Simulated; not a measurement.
# SbF₅: energies up the ladder

Wanted for SbF₅: energies up the ladder.

Computed with an electronic-structure code (the levels named in each step, unless a step's input says otherwise).

**1. The system as given**

Bond lengths: F1–Sb2 1.906 Å, Sb2–F3 1.894 Å, Sb2–F4 1.894 Å, Sb2–F5 1.904 Å, Sb2–F6 1.905 Å. Angles: F1–Sb2–F3 90.0°, F1–Sb2–F4 89.9°, F1–Sb2–F5 119.6°, F1–Sb2–F6 120.0°, F3–Sb2–F4 179.9°, F3–Sb2–F5 90.0°, F3–Sb2–F6 90.1°, F4–Sb2–F5 90.0°, F4–Sb2–F6 90.0°, F5–Sb2–F6 120.4°.

Coordinates:

```xyz
6

F     1.7086   -0.7189   -0.4392
Sb   -0.0010    0.0003    0.0003
F    -0.7973   -1.6824   -0.3462
F     0.7981    1.6819    0.3472
F    -0.6200   -0.0777    1.7996
F    -1.0774    0.7921   -1.3567
```

**2. A rough first relaxation, PBE-D4/def2-SVPD**

The input, input.yaml:

```yaml
crystal:
  periodic: [false, false, false]
  atoms:
    - { symbol: F, position_ang: [1.70858, -0.71893, -0.43919] }
    - { symbol: Sb, position_ang: [-0.00096, 0.00026, 0.0003] }
    - { symbol: F, position_ang: [-0.79732, -1.68243, -0.34623] }
    - { symbol: F, position_ang: [0.79808, 1.68187, 0.34718] }
    - { symbol: F, position_ang: [-0.62, -0.07769, 1.7996] }
    - { symbol: F, position_ang: [-1.07744, 0.79209, -1.35673] }
basis:
  gaussian: { orbitals: def2-SVPD }
hamiltonian:
  xc: pbe
  dispersion: d4
relax:
  f_tol: 0.03
  max_steps: 200
```

Launch:

```
> dft run input.yaml --threads 4 --pin off --max-ram 10240MiB --backend cpu --events-out ev --progress --plain --runs-dir out
```

Output (excerpt; [...] marks lines left out):

```text
Warning: RAYON_NUM_THREADS=4 ignored (pool sized by the plan → 4); use --threads N
[...]
Functional definition: PBE
[...]
1289 factors; their error is unknown
[...]
mean field -20101.14727081 eV, -738.7035371554 hartree, gradient 6.9e-5 eV, S^2 0.000000; 0 other end points of the search recorded, 0 dependent functions left out
[...]
reference -20101.14731889 eV, -738.7035389222 hartree; 34, 34 occupied and 113, 113 virtual orbitals, 1289 factors
relax step   1: F+E_penalty+E_count = -20101.27740311 eV  Δ(F+E_penalty+E_count) = +0.000e0 eV  max|allowed force component| = 7.932e-1 eV/Å  Δτ_max = 0.0000 Å  (27 SCF iters, accepted)
[...]
relax step   2: F+E_penalty+E_count = -20101.31508565 eV  Δ(F+E_penalty+E_count) = -3.768e-2 eV  max|allowed force component| = 1.333e-1 eV/Å  Δτ_max = 0.0285 Å  (30 SCF iters, accepted)
[...]
relax step   3: F+E_penalty+E_count = -20101.31619186 eV  Δ(F+E_penalty+E_count) = -1.106e-3 eV  max|allowed force component| = 4.749e-3 eV/Å  Δτ_max = 0.0062 Å  (31 SCF iters, accepted)
1289 factors; their error is unknown
mean field -20101.18706693 eV, -738.7049996356 hartree, gradient 1.8e-5 eV, S^2 0.000000; 1 other end points of the search recorded, 0 dependent functions left out
[...]
reference -20101.18711526 eV, -738.7050014117 hartree; 34, 34 occupied and 113, 113 virtual orbitals, 1289 factors
Total energy: -20101.31624019 eV, -738.7097466655 hartree
Atom 0 at     1.723290    -0.725185    -0.444369 Å, force     0.000820    -0.000663    -0.001072 eV/Å
Atom 1 at     0.001700    -0.000788     0.000698 Å, force     0.000190     0.000634    -0.000023 eV/Å
Atom 2 at    -0.811838    -1.712400    -0.353216 Å, force    -0.000730    -0.004749    -0.000884 eV/Å
Atom 3 at     0.812292     1.712410     0.353643 Å, force     0.003426     0.003970     0.001329 eV/Å
Atom 4 at    -0.627690    -0.076386     1.813202 Å, force    -0.002142     0.000815     0.000251 eV/Å
Atom 5 at    -1.086814     0.797519    -1.365027 Å, force    -0.001566    -0.000008     0.000399 eV/Å
Dipole moment:    -0.000145    -0.000052    -0.000233 e Å
```

Run time: 13 s. Hardware: 4 threads of Intel Xeon at 2.10GHz (Emerald Rapids), shared host; peak memory 0.21 GiB.

Relaxation path:

| step | E - E(step 1) (eV) | largest force component (eV/Å) |
| --- | --- | --- |
| 1 | 0.0000 | 0.7932 |
| 2 | -0.0377 | 0.1333 |
| 3 | -0.0388 | 0.0047 |

Step 1 is the start.

Before: Bond lengths: F1–Sb2 1.906 Å, Sb2–F3 1.894 Å, Sb2–F4 1.894 Å, Sb2–F5 1.904 Å, Sb2–F6 1.905 Å. Angles: F1–Sb2–F3 90.0°, F1–Sb2–F4 89.9°, F1–Sb2–F5 119.6°, F1–Sb2–F6 120.0°, F3–Sb2–F4 179.9°, F3–Sb2–F5 90.0°, F3–Sb2–F6 90.1°, F4–Sb2–F5 90.0°, F4–Sb2–F6 90.0°, F5–Sb2–F6 120.4°.

After: Bond lengths: F1–Sb2 1.920 Å, Sb2–F3 1.928 Å, Sb2–F4 1.928 Å, Sb2–F5 1.920 Å, Sb2–F6 1.920 Å. Angles: F1–Sb2–F3 90.0°, F1–Sb2–F4 90.0°, F1–Sb2–F5 119.9°, F1–Sb2–F6 120.0°, F3–Sb2–F4 179.9°, F3–Sb2–F5 90.0°, F3–Sb2–F6 90.0°, F4–Sb2–F5 90.0°, F4–Sb2–F6 89.9°, F5–Sb2–F6 120.1°.

**3. Relaxation, PBE0-D4/def2-TZVPPD**

The input, input.yaml:

```yaml
crystal:
  periodic: [false, false, false]
  atoms:
    - { symbol: F, position_ang: [1.72329027, -0.72518494, -0.44436914] }
    - { symbol: Sb, position_ang: [0.00170042, -0.00078846, 0.00069768] }
    - { symbol: F, position_ang: [-0.8118381, -1.71240023, -0.35321635] }
    - { symbol: F, position_ang: [0.81229186, 1.71241029, 0.35364269] }
    - { symbol: F, position_ang: [-0.6276902, -0.07638588, 1.81320178] }
    - { symbol: F, position_ang: [-1.08681426, 0.79751922, -1.36502666] }
basis:
  gaussian: { orbitals: def2-TZVPPD.json }
hamiltonian:
  xc: pbe0
  dispersion: d4
relax:
  f_tol: 0.002
  max_steps: 150
```

Launch:

```
> dft run input.yaml --threads 4 --pin off --max-ram 10240MiB --backend cpu --events-out ev --progress --plain --runs-dir out
```

Output (excerpt; [...] marks lines left out):

```text
Warning: RAYON_NUM_THREADS=4 ignored (pool sized by the plan → 4); use --threads N
[...]
Functional definition: PBE0
[...]
1468 factors; their error is unknown
[...]
mean field -20117.47365885 eV, -739.3035208494 hartree, gradient 3.1e-5 eV, S^2 0.000000; 0 other end points of the search recorded, 0 dependent functions left out
[...]
reference -20117.47371778 eV, -739.3035230149 hartree; 34, 34 occupied and 222, 222 virtual orbitals, 1468 factors
relax step   1: F+E_penalty+E_count = -20117.58186053 eV  Δ(F+E_penalty+E_count) = +0.000e0 eV  max|allowed force component| = 1.753e0 eV/Å  Δτ_max = 0.0000 Å  (27 SCF iters, accepted)
[...]
relax step   3: F+E_penalty+E_count = -20117.92116476 eV  Δ(F+E_penalty+E_count) = -2.120e-3 eV  max|allowed force component| = 1.343e-2 eV/Å  Δτ_max = 0.0057 Å  (34 SCF iters, accepted)
[...]
relax step   4: F+E_penalty+E_count = -20117.92118287 eV  Δ(F+E_penalty+E_count) = -1.811e-5 eV  max|allowed force component| = 4.837e-4 eV/Å  Δτ_max = 0.0015 Å  (35 SCF iters, accepted)
1468 factors; their error is unknown
mean field -20117.81066978 eV, -739.3159057726 hartree, gradient 1.4e-5 eV, S^2 0.000000; 1 other end points of the search recorded, 0 dependent functions left out
[...]
reference -20117.81072701 eV, -739.3159078756 hartree; 34, 34 occupied and 222, 222 virtual orbitals, 1468 factors
Total energy: -20117.92124010 eV, -739.3199691569 hartree
Atom 0 at     1.660202    -0.698473    -0.429328 Å, force    -0.000305     0.000276    -0.000087 eV/Å
Atom 1 at     0.001838    -0.000792     0.000793 Å, force     0.000484    -0.000362    -0.000135 eV/Å
Atom 2 at    -0.781323    -1.652209    -0.340267 Å, force     0.000016    -0.000273     0.000054 eV/Å
Atom 3 at     0.784998     1.650695     0.341527 Å, force     0.000139    -0.000012     0.000102 eV/Å
Atom 4 at    -0.606904    -0.072416     1.746140 Å, force    -0.000298     0.000309    -0.000282 eV/Å
Atom 5 at    -1.047870     0.768365    -1.313935 Å, force    -0.000035     0.000062     0.000348 eV/Å
Dipole moment:     0.000039     0.000029    -0.000052 e Å
```

Run time: 60 s. Hardware: 4 threads of Intel Xeon at 2.10GHz (Emerald Rapids), shared host; peak memory 0.85 GiB.

The steps of the relaxation:

```
step  energy from step 1 (eV)  largest force component (eV/Å)
   1                   0.0000                          1.7528
   2                  -0.3372                          0.1555
   3                  -0.3393                          0.0134
   4                  -0.3393                          0.0005
```

Step 1 is the start.

Before: Bond lengths: F1–Sb2 1.920 Å, Sb2–F3 1.928 Å, Sb2–F4 1.928 Å, Sb2–F5 1.920 Å, Sb2–F6 1.920 Å. Angles: F1–Sb2–F3 90.0°, F1–Sb2–F4 90.0°, F1–Sb2–F5 119.9°, F1–Sb2–F6 120.0°, F3–Sb2–F4 179.9°, F3–Sb2–F5 90.0°, F3–Sb2–F6 90.0°, F4–Sb2–F5 90.0°, F4–Sb2–F6 89.9°, F5–Sb2–F6 120.1°.

After: Bond lengths: F1–Sb2 1.850 Å, Sb2–F3 1.859 Å, Sb2–F4 1.859 Å, Sb2–F5 1.850 Å, Sb2–F6 1.850 Å. Angles: F1–Sb2–F3 90.0°, F1–Sb2–F4 90.0°, F1–Sb2–F5 120.0°, F1–Sb2–F6 120.0°, F3–Sb2–F4 180.0°, F3–Sb2–F5 90.0°, F3–Sb2–F6 90.0°, F4–Sb2–F5 90.0°, F4–Sb2–F6 90.0°, F5–Sb2–F6 120.0°.

**4. Frequencies, PBE0-D4/def2-TZVPPD**

The input, input.yaml:

```yaml
crystal:
  periodic: [false, false, false]
  atoms:
    - { symbol: F, position_ang: [1.66020192, -0.69847251, -0.42932801] }
    - { symbol: Sb, position_ang: [0.00183777, -0.00079234, 0.00079301] }
    - { symbol: F, position_ang: [-0.78132345, -1.65220918, -0.3402666] }
    - { symbol: F, position_ang: [0.78499777, 1.65069493, 0.34152652] }
    - { symbol: F, position_ang: [-0.60690435, -0.07241613, 1.74614037] }
    - { symbol: F, position_ang: [-1.04786966, 0.76836524, -1.31393529] }
basis:
  gaussian: { orbitals: def2-TZVPPD.json }
hamiltonian:
  xc: pbe0
  dispersion: d4
phonons: {}
```

Launch:

```
> dft run input.yaml --threads 4 --pin off --max-ram 10240MiB --backend cpu --events-out ev --progress --plain --runs-dir out
```

Output (excerpt; [...] marks lines left out):

```text
Warning: RAYON_NUM_THREADS=4 ignored (pool sized by the plan → 4); use --threads N
[...]
[... 1 set-up line as earlier in the session ...]
[...]
1468 factors; their error is unknown
[...]
mean field -20117.81066979 eV, -739.3159057728 hartree, gradient 2.4e-5 eV, S^2 0.000000; 0 other end points of the search recorded, 0 dependent functions left out
[...]
reference -20117.81072701 eV, -739.3159078758 hartree; 34, 34 occupied and 222, 222 virtual orbitals, 1468 factors
[...]
1468 factors; their error is unknown
[...]
mean field -20117.81060778 eV, -739.3159034941 hartree, gradient 1.6e-6 eV, S^2 0.000000; 0 other end points of the search recorded, 0 dependent functions left out
[...]
reference -20117.81066502 eV, -739.3159055975 hartree; 34, 34 occupied and 222, 222 virtual orbitals, 1468 factors
[...]
1468 factors; their error is unknown
[...]
mean field -20117.81063256 eV, -739.3159044047 hartree, gradient 1.6e-6 eV, S^2 0.000000; 0 other end points of the search recorded, 0 dependent functions left out
[...]
reference -20117.81068979 eV, -739.3159065081 hartree; 34, 34 occupied and 222, 222 virtual orbitals, 1468 factors
Total energy: -20117.92124011 eV, -739.3199691571 hartree
Atom 0 at     1.660202    -0.698473    -0.429328 Å, force    -0.000304     0.000276    -0.000085 eV/Å
Atom 1 at     0.001838    -0.000792     0.000793 Å, force     0.000478    -0.000352    -0.000172 eV/Å
Atom 2 at    -0.781323    -1.652209    -0.340267 Å, force     0.000016    -0.000274     0.000056 eV/Å
Atom 3 at     0.784998     1.650695     0.341527 Å, force     0.000139    -0.000011     0.000101 eV/Å
Atom 4 at    -0.606904    -0.072416     1.746140 Å, force    -0.000304     0.000306    -0.000263 eV/Å
Atom 5 at    -1.047870     0.768365    -1.313935 Å, force    -0.000024     0.000055     0.000364 eV/Å
Dipole moment:     0.000039     0.000029    -0.000052 e Å
Vibrations: 93.81 94.07 254.55 254.65 275.93 276.05 278.10 626.67 676.45 720.05 720.41 720.56 cm⁻¹, zero-point energy 0.309422 eV
```

Run time: 5.1 min. Hardware: 4 threads of Intel Xeon at 2.10GHz (Emerald Rapids), shared host; peak memory 0.88 GiB.

Harmonic frequencies (cm⁻¹; negative: imaginary): 94, 94, 255, 255, 276, 276, 278, 627, 676, 720, 720, 721.

**5. Single point, PBE-D4/def2-TZVPPD**

input.yaml, as its differences from that of step 4:

```diff
@@ -12,4 +12,3 @@
 hamiltonian:
-  xc: pbe0
+  xc: pbe
   dispersion: d4
-phonons: {}
```

Launch:

```
> dft run input.yaml --threads 4 --pin off --max-ram 10240MiB --backend cpu --events-out ev --progress --plain --runs-dir out
```

Output:

```text
Warning: RAYON_NUM_THREADS=4 ignored (pool sized by the plan → 4); use --threads N
Engine: dft, x86_64-unknown-linux-gnu
[... 1 set-up line as earlier in the session ...]
  parameter kappa = 0.804
  parameter beta = 0.06672455060314922
  exchange = pbe_x(kappa = kappa, mu = beta*pi^2/3)
  correlation = pbe_c(beta = beta)
1398 factors; their error is unknown
mean field evaluation 1: about -20109.1606 eV, gradient 8.0e1 eV
mean field evaluation 2: about -20075.1799 eV, gradient 1.7e2 eV
mean field evaluation 4: about -20117.9064 eV, gradient 6.1e0 eV
mean field evaluation 8: about -20117.9750 eV, gradient 3.7e-1 eV
mean field evaluation 16: about -20117.9672 eV, gradient 1.8e-4 eV
mean field -20117.96721017 eV, -739.3216585258 hartree, gradient 7.1e-5 eV, S^2 0.000000; 0 other end points of the search recorded, 0 dependent functions left out
reference -20117.96728256 eV, -739.3216611862 hartree; 34, 34 occupied and 222, 222 virtual orbitals, 1398 factors
Total energy: -20118.09956795 eV, -739.3265225844 hartree
```

Wall time 7.1 s (4 threads of Intel Xeon at 2.10GHz (Emerald Rapids), shared host); peak memory 0.37 GiB.

(Part 1 of 2 ends here.)
